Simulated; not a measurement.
**H6N2O2Ti: molecular dynamics**

The plan is to follow the molecule's vibrations and see whether its bonds hold. The start is relaxed first. Runs: 40 steps of 3 fs under a Langevin thermostat at 1000 K; 32 steps of 1 fs under a Nosé-Hoover thermostat at 2000 K.

Program: an electronic-structure code. Level of theory: RKS PBE/def2-SVP. These are calculated values, not measurements.

## (1) The system as given

Bond lengths: Ti1–N2 2.060 Å, N2–H3 1.060 Å, N2–H4 1.060 Å, Ti1–N5 2.060 Å, N5–H6 1.060 Å, N5–H7 1.060 Å, Ti1–O8 1.919 Å, O8–H9 1.010 Å, Ti1–O10 1.919 Å, O10–H11 1.010 Å. Angles: Ti1–N2–H3 120.0°, Ti1–N2–H4 120.0°, H3–N2–H4 120.0°, N2–Ti1–N5 109.4°, N2–Ti1–O8 109.5°, N2–Ti1–O10 109.5°, N5–Ti1–O8 109.5°, N5–Ti1–O10 109.5°, O8–Ti1–O10 109.5°, Ti1–N5–H6 120.0°, Ti1–N5–H7 120.0°, H6–N5–H7 120.0°, Ti1–O8–H9 109.5°, Ti1–O10–H11 109.5°.

As a file:

```xyz
11

Ti    0.0000    0.0000    0.0000
N     0.0000    0.0000    2.0600
H    -0.8770   -0.2713    2.5900
H     0.8770    0.2713    2.5900
N     1.9426    0.0000   -0.6860
H     2.4408   -0.9180   -0.8667
H     2.4438    0.9180   -0.8582
O    -0.9043    1.5667   -0.6394
H    -1.8621    1.3360   -0.8617
O    -0.9043   -1.5667   -0.6394
H    -1.3590   -2.0324    0.1330
```

## (2) Relaxing the start

Contents of input.yaml:

```yaml
crystal:
  periodic: [false, false, false]
  atoms:
    - { symbol: Ti, position_ang: [0.0, 0.0, 0.0] }
    - { symbol: "N", position_ang: [0.0, 0.0, 2.06] }
    - { symbol: H, position_ang: [-0.877, -0.2713, 2.59] }
    - { symbol: H, position_ang: [0.877, 0.2713, 2.59] }
    - { symbol: "N", position_ang: [1.9426, 0.0, -0.686] }
    - { symbol: H, position_ang: [2.4408, -0.918, -0.8667] }
    - { symbol: H, position_ang: [2.4438, 0.918, -0.8582] }
    - { symbol: O, position_ang: [-0.9043, 1.5667, -0.6394] }
    - { symbol: H, position_ang: [-1.8621, 1.336, -0.8617] }
    - { symbol: O, position_ang: [-0.9043, -1.5667, -0.6394] }
    - { symbol: H, position_ang: [-1.359, -2.0324, 0.133] }
basis:
  gaussian: { orbitals: def2-SVP }
hamiltonian:
  xc: pbe
relax:
  f_tol: 0.02
  max_steps: 40
```

Launch:

```bash
> dft run input.yaml --threads 2 --pin off --max-ram 3072MiB --backend cpu --events-out ev --progress --plain --runs-dir out
```

What it wrote:

```text
Warning: RAYON_NUM_THREADS=2 ignored (pool sized by the plan → 2); use --threads N
The last accepted step is kept in <dir> (removed where the run ends without a failure and the disk answers)
Engine: dft, x86_64-unknown-linux-gnu
Functional definition: PBE
  parameter kappa = 0.804
  parameter beta = 0.06672455060314922
  exchange = pbe_x(kappa = kappa, mu = beta*pi^2/3)
  correlation = pbe_c(beta = beta)
1358 factors; their error is unknown
mean field evaluation 1: about -30238.1176 eV, gradient 1.2e2 eV
mean field evaluation 2: about -29640.0875 eV, gradient 4.4e2 eV
mean field evaluation 4: about -30123.0735 eV, gradient 3.0e2 eV
mean field evaluation 8: about -30247.9987 eV, gradient 8.6e1 eV
mean field evaluation 16: about -30268.5401 eV, gradient 1.2e-5 eV
mean field -30268.54011615 eV, -1112.3483325153 hartree, gradient 1.2e-5 eV, S^2 0.000000; 0 other end points of the search recorded, 0 dependent functions left out
the calculation of the forces begins
reference -30268.54022084 eV, -1112.3483363626 hartree; 29, 29 occupied and 88, 88 virtual orbitals, 1358 factors
relax step   1: F+E_penalty+E_count = -30268.54011615 eV  Δ(F+E_penalty+E_count) = +0.000e0 eV  max|allowed force component| = 2.032e0 eV/Å  Δτ_max = 0.0000 Å  (50 SCF iters, accepted)
these checks for a lower state are left out or cut short: starts, cluster_reference, orbital_swaps, neighbouring_geometries, increment
1358 factors; their error is unknown
mean field -30269.48230073 eV, -1112.3829571597 hartree, gradient 1.8e-5 eV, S^2 0.000000; 0 other end points of the search recorded, 0 dependent functions left out
the calculation of the forces begins
reference -30269.48240410 eV, -1112.3829609585 hartree; 29, 29 occupied and 88, 88 virtual orbitals, 1358 factors
relax step   2: F+E_penalty+E_count = -30269.48230073 eV  Δ(F+E_penalty+E_count) = -9.422e-1 eV  max|allowed force component| = 1.448e0 eV/Å  Δτ_max = 0.1940 Å  (38 SCF iters, accepted)
these checks for a lower state are left out or cut short: starts, cluster_reference, orbital_swaps, neighbouring_geometries, increment
1358 factors; their error is unknown
mean field evaluation 32: about -30269.6150 eV, gradient 1.6e-5 eV
mean field -30269.61504001 eV, -1112.3878352383 hartree, gradient 1.6e-5 eV, S^2 0.000000; 0 other end points of the search recorded, 0 dependent functions left out
the calculation of the forces begins
reference -30269.61514241 eV, -1112.3878390017 hartree; 29, 29 occupied and 88, 88 virtual orbitals, 1358 factors
relax step   3: F+E_penalty+E_count = -30269.61504001 eV  Δ(F+E_penalty+E_count) = -1.327e-1 eV  max|allowed force component| = 1.157e0 eV/Å  Δτ_max = 0.1918 Å  (39 SCF iters, accepted)
these checks for a lower state are left out or cut short: starts, cluster_reference, orbital_swaps, neighbouring_geometries, increment
1358 factors; their error is unknown
mean field -30269.68191757 eV, -1112.3902929434 hartree, gradient 1.5e-5 eV, S^2 0.000000; 0 other end points of the search recorded, 0 dependent functions left out
the calculation of the forces begins
reference -30269.68201889 eV, -1112.3902966668 hartree; 29, 29 occupied and 88, 88 virtual orbitals, 1358 factors
relax step   4: F+E_penalty+E_count = -30269.68191757 eV  Δ(F+E_penalty+E_count) = -6.688e-2 eV  max|allowed force component| = 2.996e-1 eV/Å  Δτ_max = 0.2000 Å  (38 SCF iters, accepted)
these checks for a lower state are left out or cut short: starts, cluster_reference, orbital_swaps, neighbouring_geometries, increment
1358 factors; their error is unknown
mean field -30269.70052195 eV, -1112.3909766418 hartree, gradient 2.6e-5 eV, S^2 0.000000; 0 other end points of the search recorded, 0 dependent functions left out
the calculation of the forces begins
reference -30269.70062254 eV, -1112.3909803382 hartree; 29, 29 occupied and 88, 88 virtual orbitals, 1358 factors
relax step   5: F+E_penalty+E_count = -30269.70052195 eV  Δ(F+E_penalty+E_count) = -1.860e-2 eV  max|allowed force component| = 1.755e-1 eV/Å  Δτ_max = 0.1322 Å  (31 SCF iters, accepted)
these checks for a lower state are left out or cut short: starts, cluster_reference, orbital_swaps, neighbouring_geometries, increment
1358 factors; their error is unknown
mean field -30269.70698175 eV, -1112.3912140349 hartree, gradient 1.3e-5 eV, S^2 0.000000; 0 other end points of the search recorded, 0 dependent functions left out
the calculation of the forces begins
reference -30269.70708173 eV, -1112.3912177090 hartree; 29, 29 occupied and 88, 88 virtual orbitals, 1358 factors
relax step   6: F+E_penalty+E_count = -30269.70698175 eV  Δ(F+E_penalty+E_count) = -6.460e-3 eV  max|allowed force component| = 1.013e-1 eV/Å  Δτ_max = 0.1448 Å  (32 SCF iters, accepted)
these checks for a lower state are left out or cut short: starts, cluster_reference, orbital_swaps, neighbouring_geometries, increment
1358 factors; their error is unknown
mean field -30269.70853218 eV, -1112.3912710121 hartree, gradient 2.2e-5 eV, S^2 0.000000; 0 other end points of the search recorded, 0 dependent functions left out
the calculation of the forces begins
reference -30269.70863239 eV, -1112.3912746950 hartree; 29, 29 occupied and 88, 88 virtual orbitals, 1358 factors
relax step   7: F+E_penalty+E_count = -30269.70853218 eV  Δ(F+E_penalty+E_count) = -1.550e-3 eV  max|allowed force component| = 5.443e-2 eV/Å  Δτ_max = 0.0656 Å  (32 SCF iters, accepted)
these checks for a lower state are left out or cut short: starts, cluster_reference, orbital_swaps, neighbouring_geometries, increment
1358 factors; their error is unknown
mean field evaluation 64: about -30269.7092 eV, gradient 1.7e-1 eV
mean field -30269.70923905 eV, -1112.3912969892 hartree, gradient 1.4e-5 eV, S^2 0.000000; 0 other end points of the search recorded, 0 dependent functions left out
the calculation of the forces begins
reference -30269.70933922 eV, -1112.3913006705 hartree; 29, 29 occupied and 88, 88 virtual orbitals, 1358 factors
relax step   8: F+E_penalty+E_count = -30269.70923905 eV  Δ(F+E_penalty+E_count) = -7.069e-4 eV  max|allowed force component| = 1.766e-2 eV/Å  Δτ_max = 0.0190 Å  (31 SCF iters, accepted)
1358 factors; their error is unknown
mean field -30269.70923905 eV, -1112.3912969892 hartree, gradient 1.5e-5 eV, S^2 0.000000; 1 other end points of the search recorded, 0 dependent functions left out
the calculation of the forces begins
reference -30269.70933922 eV, -1112.3913006705 hartree; 29, 29 occupied and 88, 88 virtual orbitals, 1358 factors
Total energy: -30269.70933922 eV, -1112.3913006705 hartree
Atom 0 at    -0.035720    -0.017570     0.067782 Å, force    -0.007262    -0.015847    -0.011938 eV/Å
Atom 1 at     0.016310    -0.037807     1.961919 Å, force     0.000140    -0.000159     0.007014 eV/Å
Atom 2 at    -0.721579     0.374977     2.543737 Å, force    -0.002717     0.001133     0.003323 eV/Å
Atom 3 at     0.848330    -0.208627     2.534787 Å, force     0.002694    -0.000619     0.001408 eV/Å
Atom 4 at     1.751452     0.025876    -0.552178 Å, force     0.010761    -0.000887    -0.002525 eV/Å
Atom 5 at     2.252384    -0.789478    -0.921515 Å, force    -0.000244     0.002088    -0.000882 eV/Å
Atom 6 at     2.282509     0.878655    -0.760606 Å, force    -0.004506    -0.001351     0.001152 eV/Å
Atom 7 at    -0.980998     1.444164    -0.449033 Å, force     0.002928     0.006226     0.005070 eV/Å
Atom 8 at    -1.700680     1.451032    -1.103488 Å, force    -0.006197     0.001510    -0.007761 eV/Å
Atom 9 at    -0.789392    -1.554382    -0.537336 Å, force     0.010328     0.017663    -0.002491 eV/Å
Atom 10 at    -1.125117    -2.263240     0.037531 Å, force    -0.005925    -0.009757     0.007632 eV/Å
Dipole moment:    -0.000340    -0.137666     0.115897 e Å
```

It took 9.1 s on 2 threads of AMD EPYC 9R45 (Zen 5), shared host; peak memory 0.19 GiB.

Relaxation path:

| step | energy from step 1 (eV) | largest force component (eV/Å) |
| --- | --- | --- |
| 1 | 0.0000 | 2.0325 |
| 2 | -0.9422 | 1.4479 |
| 3 | -1.0749 | 1.1568 |
| 4 | -1.1418 | 0.2996 |
| 5 | -1.1604 | 0.1755 |
| 6 | -1.1669 | 0.1013 |
| 7 | -1.1684 | 0.0544 |
| 8 | -1.1691 | 0.0177 |

Step 1 is the start.

After: Bond lengths: Ti1–N2 1.895 Å, N2–H3 1.026 Å, N2–H4 1.025 Å, Ti1–N5 1.892 Å, N5–H6 1.026 Å, N5–H7 1.026 Å, Ti1–O8 1.816 Å, O8–H9 0.973 Å, Ti1–O10 1.815 Å, O10–H11 0.972 Å. Angles: Ti1–N2–H3 122.9°, Ti1–N2–H4 125.7°, H3–N2–H4 109.5°, N2–Ti1–N5 107.6°, N2–Ti1–O8 107.9°, N2–Ti1–O10 109.6°, N5–Ti1–O8 112.3°, N5–Ti1–O10 107.6°, O8–Ti1–O10 111.7°, Ti1–N5–H6 124.1°, Ti1–N5–H7 125.1°, H6–N5–H7 109.6°, Ti1–O8–H9 125.6°, Ti1–O10–H11 124.3°.

## (3) Run 1

40 steps of 3 fs under a Langevin thermostat at 1000 K, from the relaxed start.

Contents of input.yaml:

```yaml
crystal:
  periodic: [false, false, false]
  atoms:
    - { symbol: Ti, position_ang: [-0.03572, -0.01757, 0.067782] }
    - { symbol: "N", position_ang: [0.01631, -0.037807, 1.961919] }
    - { symbol: H, position_ang: [-0.721579, 0.374977, 2.543737] }
    - { symbol: H, position_ang: [0.84833, -0.208627, 2.534787] }
    - { symbol: "N", position_ang: [1.751452, 0.025876, -0.552178] }
    - { symbol: H, position_ang: [2.252384, -0.789478, -0.921515] }
    - { symbol: H, position_ang: [2.282509, 0.878655, -0.760606] }
    - { symbol: O, position_ang: [-0.980998, 1.444164, -0.449033] }
    - { symbol: H, position_ang: [-1.70068, 1.451032, -1.103488] }
    - { symbol: O, position_ang: [-0.789392, -1.554382, -0.537336] }
    - { symbol: H, position_ang: [-1.125117, -2.26324, 0.037531] }
basis:
  gaussian: { orbitals: def2-SVP }
hamiltonian:
  xc: pbe
md:
  timestep: 3.0
  n_steps: 40
  ensemble: nvt_langevin
  temperature: 1000.0
  initial_velocities: maxwell_boltzmann
  seed: 524041
  friction: 0.02
```

Launch:

```bash
> dft run input.yaml --threads 2 --pin off --max-ram 3072MiB --backend cpu --events-out ev --progress --plain --runs-dir out
```

What it wrote:

```text
Warning: RAYON_NUM_THREADS=2 ignored (pool sized by the plan → 2); use --threads N
[... 6 set-up lines as earlier in the session ...]
1358 factors; their error is unknown
mean field evaluation 1: about -30242.2301 eV, gradient 1.2e2 eV
mean field evaluation 2: about -29788.6773 eV, gradient 4.5e2 eV
mean field evaluation 4: about -30247.8054 eV, gradient 1.1e2 eV
mean field evaluation 8: about -30269.7470 eV, gradient 2.0e0 eV
mean field evaluation 16: about -30269.7092 eV, gradient 1.3e-2 eV
mean field -30269.70923963 eV, -1112.3912970105 hartree, gradient 5.0e-5 eV, S^2 0.000000; 0 other end points of the search recorded, 0 dependent functions left out
[... from here on, the SCF cycles and remarks between the steps are left out, and one step in 2 is shown ...]
md step     0: t =     0.00 fs  T =   909.1 K  F+E_penalty+E_count = -30269.70923963 eV  E_kin = 1.292600 eV  (30 SCF iters)
md step     1: t =     3.00 fs  T =  1105.6 K  F+E_penalty+E_count = -30268.57996523 eV  E_kin = 1.571961 eV  (39 SCF iters)
md step     3: t =     9.00 fs  T =   759.7 K  F+E_penalty+E_count = -30265.16808760 eV  E_kin = 1.080226 eV  (49 SCF iters)
md step     5: t =    15.00 fs  T = 21144.2 K  F+E_penalty+E_count = -30260.99505532 eV  E_kin = 30.064060 eV  (38 SCF iters)
md step     7: t =    21.00 fs  T = 85231.3 K  F+E_penalty+E_count = -30254.05019552 eV  E_kin = 121.186985 eV  (63 SCF iters)
md step     9: t =    27.00 fs  T = 2505284.5 K  F+E_penalty+E_count = -30182.61028381 eV  E_kin = 3562.163823 eV  (123 SCF iters)
md step    11: t =    33.00 fs  T = 9046560.6 K  F+E_penalty+E_count = -30234.05271114 eV  E_kin = 12862.942505 eV  (14508 SCF iters)
md step    13: t =    39.00 fs  T = 7127951.1 K  F+E_penalty+E_count = -30230.41194568 eV  E_kin = 10134.948498 eV  (6540 SCF iters)
md step    15: t =    45.00 fs  T = 5600492.8 K  F+E_penalty+E_count = -30228.02998931 eV  E_kin = 7963.116575 eV  (336 SCF iters)
md step    17: t =    51.00 fs  T = 4420164.4 K  F+E_penalty+E_count = -30227.64602321 eV  E_kin = 6284.854937 eV  (379 SCF iters)
md step    19: t =    57.00 fs  T = 3458767.6 K  F+E_penalty+E_count = -30227.33337852 eV  E_kin = 4917.883266 eV  (368 SCF iters)
[... 2 lines left out ...]
[...]
Error: SIGTERM received: run cancelled behind 3389 evaluations of the mean field
```

Run time: 15 min. Hardware: 2 threads of AMD EPYC 9R45 (Zen 5), shared host.

## (4) The trajectory

The run was stopped at its time limit after 19 steps, short of the number asked for. What follows covers the steps that were done.

One step in 2; energies are changes from step 0:

```csv
time (fs),T (K),potential energy change (meV/atom)
0.0,909,0.0
6.0,1359,290.0
12.0,1984,243.5
18.0,96814,1127.9
24.0,77071,1386.9
30.0,9283091,9236.9
36.0,8033365,3376.0
42.0,6312787,3687.0
48.0,4972348,3850.7
54.0,3907668,3807.1
57.0,3458768,3852.4
```

time (fs), T (K) and a bar:
```
      0.0        909 
      3.0       1106 
      6.0       1359 
      9.0        760 
     12.0       1984 
     15.0      21144 
     18.0      96814 
     21.0      85231 
     24.0      77071 
     27.0    2505285 ########
     30.0    9283091 ##############################
     33.0    9046561 #############################
     36.0    8033365 ##########################
     39.0    7127951 #######################
     42.0    6312787 ####################
     45.0    5600493 ##################
     48.0    4972348 ################
     51.0    4420164 ##############
     54.0    3907668 #############
     57.0    3458768 ###########
```

Bonds that form or break, judged by distance (formed within 1.15 times the sum of covalent radii and held on average over 12 fs, broken when stretched by half; pairs already stretched at the start don't count as bonds):

```csv
time (fs),bond,event
9.0,O8–H9,breaks
21.0,O10–H11,breaks
24.0,N2–H4,breaks
24.0,N5–H7,breaks
27.0,N5–H6,breaks
33.0,Ti1–O10,breaks
36.0,Ti1–N5,breaks
```

On run 1: The run blows up, reaching 9283091 K, so it describes no real motion.

(Part 1 of 2 ends here.)
